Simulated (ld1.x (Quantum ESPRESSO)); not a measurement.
# Fr, TM: a sweep of the scale of all radii

One potential is built and tested. Then the scale of all radii is changed, to learn what it costs or gains.

Program: ld1.x (Quantum ESPRESSO) 7.5. Reference atom: PBEsol, scalar-relativistic, spherical and spin-unpolarised. All values are calculated.

4 further runs of the same task are left out: 4 that didn't finish.

## (1) The atom and the settings

Typed settings, in words:

| Item | Value |
| --- | --- |
| element | francium (Fr, Z = 87) |
| type | norm-conserving Troullier–Martins (Kleinman–Bylander form) |
| frozen core | [Rn] |
| valence charge | 1 |
| reference configuration | 6d0 7s0 7p1 |
| partial waves | 7s (bound, empty): rc 3.14 bohr; 7p (bound): rc 3.54 bohr; 6d (bound, empty): rc 3.68 bohr |
| local potential | all-electron potential smoothed inside 2.50 bohr (lloc = -2) |
| core correction | not asked for |

An earlier all-electron run gives the scale for the radii.

All-electron outer shells of the reference configuration (PBEsol, scalar-relativistic, ld1.x):

```json
{"shell": "6s", "level (eV)": "-30.05", "outermost node (bohr)": "0.88", "outermost maximum (bohr)": "1.58"}
{"shell": "6p", "level (eV)": "-13.71", "outermost node (bohr)": "1.01", "outermost maximum (bohr)": "1.93"}
{"shell": "7s", "level (eV)": "-2.88", "outermost node (bohr)": "2.11", "outermost maximum (bohr)": "4.41"}
{"shell": "7p", "level (eV)": "-1.26", "outermost node (bohr)": "2.77", "outermost maximum (bohr)": "7.18"}
{"shell": "6d", "level (eV)": "-0.99", "outermost node (bohr)": "1.28", "outermost maximum (bohr)": "3.57"}
```

## (2) Generation of the first potential

Contents of Fr.in:

```
 &input
   title='Fr', zed=87., rel=1, dft='PBESOL', iswitch=3,
   config='[Rn] 6d0 7s0 7p1',
   nld=3, rlderiv=4.00, eminld=-2.0, emaxld=5.0, deld=0.02
 /
 &inputp
   pseudotype=2, tm=.true., lloc=-2, rcloc=2.50,
   nlcc=.false.,
   file_pseudopw='Fr.UPF', file_wfcaegen='ae.wfc', file_wfcncgen='nc.wfc', file_beta='beta', file_chi='chi'
 /
3
7S  1  0   0.00   0.00  3.14  3.14  0.0
7P  2  1   1.00   0.00  3.54  3.54  0.0
6D  3  2   0.00   0.00  3.68  3.68  0.0
 &test
   configts(1)='6d0 7s0 7p1'
 /
```

On the command line:

```
$ ld1.x < Fr.in > Fr.out
```

The output, Fr.out (without the banner and most projector matrices):

```text
     Program LD1 v.7.5
     --------------------------- All-electron run ----------------------------

     Fr
     scalar relativistic calculation

     atomic number is 87.00
     dft =PBESOL   lsd =0 sic =0 latt =0  beta=0.20 tr2=1.0E-14
     Exchange-correlation= PBESOL
                           (   1   4  10   8   0   0   0)
     mesh =1287 r(mesh) = 100.39294 a.u. xmin = -7.00 dx = 0.01250
     1 Ry =  13.60569312 eV, c = 137.03599908

     n l     nl                  e(Ry)          e(Ha)          e(eV)
     1 0     1S 1( 2.00)     -7451.8956     -3725.9478   -101388.2043
     2 0     2S 1( 2.00)     -1363.3377      -681.6688    -18549.1542
     2 1     2P 1( 6.00)     -1152.0543      -576.0272    -15674.4975
     3 0     3S 1( 2.00)      -336.3659      -168.1829     -4576.4910
     3 1     3P 1( 6.00)      -276.8520      -138.4260     -3766.7639
     4 0     4S 1( 2.00)       -81.4368       -40.7184     -1108.0037
     4 1     4P 1( 6.00)       -61.9658       -30.9829      -843.0880
     3 2     3D 1(10.00)      -220.8703      -110.4352     -3005.0938
     5 0     5S 1( 2.00)       -16.4128        -8.2064      -223.3082
     5 1     5P 1( 6.00)       -10.6588        -5.3294      -145.0206
     4 2     4D 1(10.00)       -40.9168       -20.4584      -556.7012
     6 0     6S 1( 2.00)        -2.2086        -1.1043       -30.0491
     5 2     5D 1(10.00)        -4.3459        -2.1730       -59.1292
     4 3     4F 1(14.00)       -18.0619        -9.0309      -245.7444
     6 1     6P 1( 6.00)        -1.0075        -0.5037       -13.7074
     6 2     6D 1( 0.00)        -0.0725        -0.0363        -0.9871
     7 0     7S 1( 0.00)        -0.2119        -0.1059        -2.8829
     7 1     7P 1( 1.00)        -0.0924        -0.0462        -1.2571

     final scf error:  7.5E-15 reached in  26 iterations

     Etot =  -48504.725356 Ry,  -24252.362678 Ha, -659940.408211 eV

     Ekin =   55887.663196 Ry,   27943.831598 Ha,  760390.394809 eV
     Encl = -121888.740118 Ry,  -60944.370059 Ha,-1658380.793190 eV
     Eh   =   18339.723191 Ry,    9169.861596 Ha,  249524.645700 eV
     Exc  =    -843.371626 Ry,    -421.685813 Ha,  -11474.655529 eV

     normalization and overlap integrals

     s(1S/1S) =  1.000000  <r> =   0.0148  <r2> =    0.0003  r(max) =   0.0090
     s(2S/2S) =  1.000000  <r> =   0.0622  <r2> =    0.0046  r(max) =   0.0528
     s(2P/2P) =  1.000000  <r> =   0.0572  <r2> =    0.0040  r(max) =   0.0443
     s(3S/3S) =  1.000000  <r> =   0.1605  <r2> =    0.0295  r(max) =   0.1491
     s(3P/3P) =  1.000000  <r> =   0.1635  <r2> =    0.0310  r(max) =   0.1491
     s(4S/4S) =  1.000000  <r> =   0.3502  <r2> =    0.1383  r(max) =   0.3317
     s(4P/4P) =  1.000000  <r> =   0.3752  <r2> =    0.1598  r(max) =   0.3531
     s(3D/3D) =  1.000000  <r> =   0.1484  <r2> =    0.0258  r(max) =   0.1220
     s(5S/5S) =  1.000000  <r> =   0.7495  <r2> =    0.6281  r(max) =   0.7023
     s(5P/5P) =  1.000000  <r> =   0.8475  <r2> =    0.8071  r(max) =   0.7859
     s(4D/4D) =  1.000000  <r> =   0.3915  <r2> =    0.1765  r(max) =   0.3576
     s(6S/6S) =  1.000000  <r> =   1.7594  <r2> =    3.4705  r(max) =   1.5826
     s(5D/5D) =  1.000000  <r> =   1.0345  <r2> =    1.2223  r(max) =   0.9018
     s(4F/4F) =  1.000000  <r> =   0.3972  <r2> =    0.1864  r(max) =   0.3156
     s(6P/6P) =  1.000000  <r> =   2.2397  <r2> =    5.6812  r(max) =   1.9330
     s(6D/6D) =  1.000000  <r> =   6.0267  <r2> =   45.2513  r(max) =   3.5665
     s(7S/7S) =  1.000000  <r> =   5.4255  <r2> =   33.6959  r(max) =   4.4110
     s(7P/7P) =  1.000000  <r> =   8.0874  <r2> =   73.3778  r(max) =   7.1821

     ------------------------ End of All-electron run ------------------------

     --------------------- Generating NC pseudopotential ---------------------

      Generating local potential from pseudized AE potential:
      Matching radius rcloc =   2.5000
      Enforcing V''(0)=0 (lloc=-2)

      Local pseudo, rcloc= 2.482 Estimated cut-off energy=     5.14 Ry

      Wfc   7S  rcut= 3.108  Using Troullier-Martins method

      Wfc   7P  rcut= 3.522  Using Troullier-Martins method

      Wfc   6D  rcut= 3.703  Using Troullier-Martins method

     ------------------- End of pseudopotential generation -------------------

     [... the all-electron block is printed once more ...]


     Computing logarithmic derivative in   4.01630
     Computing logarithmic derivative in   4.01630
     Computing the partial wave expansion
     R is outside the sphere for l=    0 j= 0.00
     R is outside the sphere for l=    1 j= 0.00
     R is outside the sphere for l=    2 j= 0.00

     ---------------------- Testing the pseudopotential ----------------------

     Fr
     scalar relativistic calculation

     atomic number is 87.00   valence charge is  1.00
     dft =PBESOL   lsd =0 sic =0 latt =0  beta=0.20 tr2=1.0E-14
     mesh =1287 r(mesh) = 100.39294 xmin = -7.00 dx = 0.01250

     n l     nl             e AE (Ry)        e PS (Ry)    De AE-PS (Ry)
     3 2     6D   1( 0.00)       -0.07255       -0.07255       -0.00000
     1 0     7S   1( 0.00)       -0.21189       -0.21189       -0.00000
     2 1     7P   1( 1.00)       -0.09239       -0.09239       -0.00000

     eps = 4.8E-16  iter =  6

     Etot =  -48504.725356 Ry,  -24252.362678 Ha, -659940.408211 eV
     Etotps =    -0.170130 Ry,      -0.085065 Ha,      -2.314741 eV

     Ekin =       0.240084 Ry,       0.120042 Ha,       3.266508 eV
     Encl =      -0.352536 Ry,      -0.176268 Ha,      -4.796491 eV
     Ehrt =       0.111773 Ry,       0.055887 Ha,       1.520752 eV
     Ecxc =      -0.113587 Ry,      -0.056793 Ha,      -1.545428 eV
     Epseu=      -0.055865 Ry,      -0.027933 Ha,      -0.760083 eV

     ---------------------- End of pseudopotential test ----------------------
```

Run time: 2.9 s. Hardware: 1 thread, shared host. This counts the later configuration tests of the new file too.

Partial waves on a coarse radial grid (AE all-electron, PS pseudo):

```
r (bohr)    7p AE   7p PS    6d AE   6d PS
   0.184  -0.0011  0.0211   0.0194  0.0004
   0.368  -0.0323  0.0736   0.0655  0.0033
   0.552   0.0621  0.1308  -0.0682  0.0107
   0.736   0.0769  0.1645  -0.1426  0.0244
   0.920   0.0260  0.1624  -0.1325  0.0450
   1.104  -0.0407  0.1328  -0.0741  0.0726
   1.288  -0.0956  0.0941   0.0020  0.1062
   1.472  -0.1297  0.0611   0.0785  0.1442
   1.656  -0.1435  0.0386   0.1478  0.1845
   1.840  -0.1404  0.0254   0.2071  0.2247
   2.024  -0.1247  0.0187   0.2561  0.2626
   2.208  -0.1001  0.0162   0.2953  0.2965
   2.392  -0.0699  0.0169   0.3260  0.3253
   2.576  -0.0365  0.0210   0.3494  0.3484
   2.760  -0.0016  0.0302   0.3665  0.3658
   2.944   0.0334  0.0463   0.3784  0.3781
   3.128   0.0675  0.0705   0.3862  0.3861
   3.312   0.1001  0.1003   0.3906  0.3906
   3.496   0.1310  0.1310   0.3925  0.3925
   3.680   0.1598  0.1598   0.3924  0.3924
   3.864   0.1866  0.1866   0.3909  0.3909
   4.048   0.2113  0.2113   0.3883  0.3883
   4.232   0.2340  0.2340   0.3849  0.3849
   4.416   0.2548  0.2548   0.3809  0.3809
   4.600   0.2736  0.2736   0.3766  0.3766
   4.784   0.2909  0.2909   0.3722  0.3722
```

## (3) Transferability test

Contents of Fr.test.in:

```
 &input
   title='Fr', zed=87., rel=1, dft='PBESOL', iswitch=2,
   config='[Rn] 6d0 7s0 7p1'
 /
 &test
   file_pseudo='Fr.UPF', nconf=5,
   configts(1)='6d0 7s0 7p1',
   configts(2)='6d0 7s1 7p0',
   configts(3)='6d0 7s0.5 7p0',
   configts(4)='6d1 7s0 7p0',
   configts(5)='6d0.5 7s0.5 7p0'
 /
```

On the command line:

```
$ ld1.x < Fr.test.in > Fr.test.out
```

Fr.test.out, the pseudopotential blocks, each with the warnings that came before it:

```text
     ---------------------- Testing the pseudopotential ----------------------

     Fr
     scalar relativistic calculation

     atomic number is 87.00   valence charge is  1.00
     dft =PBESOL   lsd =0 sic =0 latt =0  beta=0.20 tr2=1.0E-14
     mesh =1287 r(mesh) = 100.39294 xmin = -7.00 dx = 0.01250

     n l     nl             e AE (Ry)        e PS (Ry)    De AE-PS (Ry)
     3 2     6D   1( 0.00)       -0.07255       -0.07255       -0.00000
     1 0     7S   1( 0.00)       -0.21189       -0.21189       -0.00000
     2 1     7P   1( 1.00)       -0.09239       -0.09239       -0.00000

     eps = 3.8E-17  iter =  6

     Etot =  -48504.725356 Ry,  -24252.362678 Ha, -659940.408214 eV
     Etotps =    -0.170130 Ry,      -0.085065 Ha,      -2.314741 eV

     Ekin =       0.240084 Ry,       0.120042 Ha,       3.266508 eV
     Encl =      -0.352536 Ry,      -0.176268 Ha,      -4.796491 eV
     Ehrt =       0.111773 Ry,       0.055887 Ha,       1.520752 eV
     Ecxc =      -0.113587 Ry,      -0.056793 Ha,      -1.545428 eV
     Epseu=      -0.055865 Ry,      -0.027933 Ha,      -0.760083 eV

     ---------------------- End of pseudopotential test ----------------------

     Warning: convergence not achieved
     ---------------------- Testing the pseudopotential ----------------------

     Fr
     [...]
     n l     nl             e AE (Ry)        e PS (Ry)    De AE-PS (Ry)
     3 2     6D   1( 0.00)       -0.01515       -0.01970        0.00455
     1 0     7S   1( 1.00)       -0.15946       -0.17585        0.01639  !
     2 1     7P   1( 0.00)       -0.04267       -0.03556       -0.00711  !

     eps = 1.1E-10  iter =201

     Etot =  -48504.842411 Ry,  -24252.421205 Ha, -659942.000822 eV
     Etotps =    -0.303201 Ry,      -0.151600 Ha,      -4.125256 eV
     dEtot_ae =      -0.117055 Ry
     dEtot_ps =      -0.133070 Ry,   Delta E=       0.016016 Ry

     [...]
     ---------------------- End of pseudopotential test ----------------------

     Warning: convergence not achieved
     ---------------------- Testing the pseudopotential ----------------------

     Fr
     [...]
     n l     nl             e AE (Ry)        e PS (Ry)    De AE-PS (Ry)
     3 2     6D   1( 0.00)       -0.14272       -0.17589        0.03317  !
     1 0     7S   1( 0.50)       -0.28960       -0.31123        0.02163  !
     2 1     7P   1( 0.00)       -0.14168       -0.13898       -0.00269

     eps = 1.7E-10  iter =201

     Etot =  -48504.730647 Ry,  -24252.365323 Ha, -659940.480193 eV
     Etotps =    -0.181263 Ry,      -0.090631 Ha,      -2.466203 eV
     dEtot_ae =      -0.005290 Ry
     dEtot_ps =      -0.011132 Ry,   Delta E=       0.005842 Ry

     [...]
     ---------------------- End of pseudopotential test ----------------------

     Warning: n=2, l=1 expected 0 nodes, found 1
     ---------------------- Testing the pseudopotential ----------------------

     Fr
     [...]
     n l     nl             e AE (Ry)        e PS (Ry)    De AE-PS (Ry)
     3 2     6D   1( 1.00)       -0.04461       -0.04292       -0.00168
     1 0     7S   1( 0.00)       -0.18270       -0.15136       -0.03134  !
     2 1     7P   1( 0.00)       -0.07144       -0.07144        0.00000

     eps = 8.2E-15  iter = 21

     Etot =  -48504.701254 Ry,  -24252.350627 Ha, -659940.080279 eV
     Etotps =    -0.176725 Ry,      -0.088363 Ha,      -2.404472 eV
     dEtot_ae =       0.024103 Ry
     dEtot_ps =      -0.006595 Ry,   Delta E=       0.030698 Ry

     [...]
     ---------------------- End of pseudopotential test ----------------------

     Warning: convergence not achieved
     ---------------------- Testing the pseudopotential ----------------------

     Fr
     [...]
     n l     nl             e AE (Ry)        e PS (Ry)    De AE-PS (Ry)
     3 2     6D   1( 0.50)       -0.03092       -0.04362        0.01270  !
     1 0     7S   1( 0.50)       -0.17239       -0.17018       -0.00221
     2 1     7P   1( 0.00)       -0.05787       -0.03400       -0.02387  !

     eps = 3.3E-11  iter =201

     Etot =  -48504.771092 Ry,  -24252.385546 Ha, -659941.030480 eV
     Etotps =    -0.236689 Ry,      -0.118345 Ha,      -3.220321 eV
     dEtot_ae =      -0.045736 Ry
     dEtot_ps =      -0.066559 Ry,   Delta E=       0.020823 Ry

     [...]
     ---------------------- End of pseudopotential test ----------------------
```

The tests as a table, with energies relative to 6d0 7s0 7p1. A star marks tests that logged a warning.

| valence configuration | charge | ΔE all-electron (eV) | error AE − PS (meV) |
| --- | --- | --- | --- |
| 6d0 7s1 7p0 * | 0 | -1.593 | +218 |
| 6d0 7s0.5 7p0 * | +0.5 | -0.072 | +79 |
| 6d1 7s0 7p0 * | 0 | 0.328 | +418 |
| 6d0.5 7s0.5 7p0 * | 0 | -0.622 | +283 |

[end of part 1 of 2]
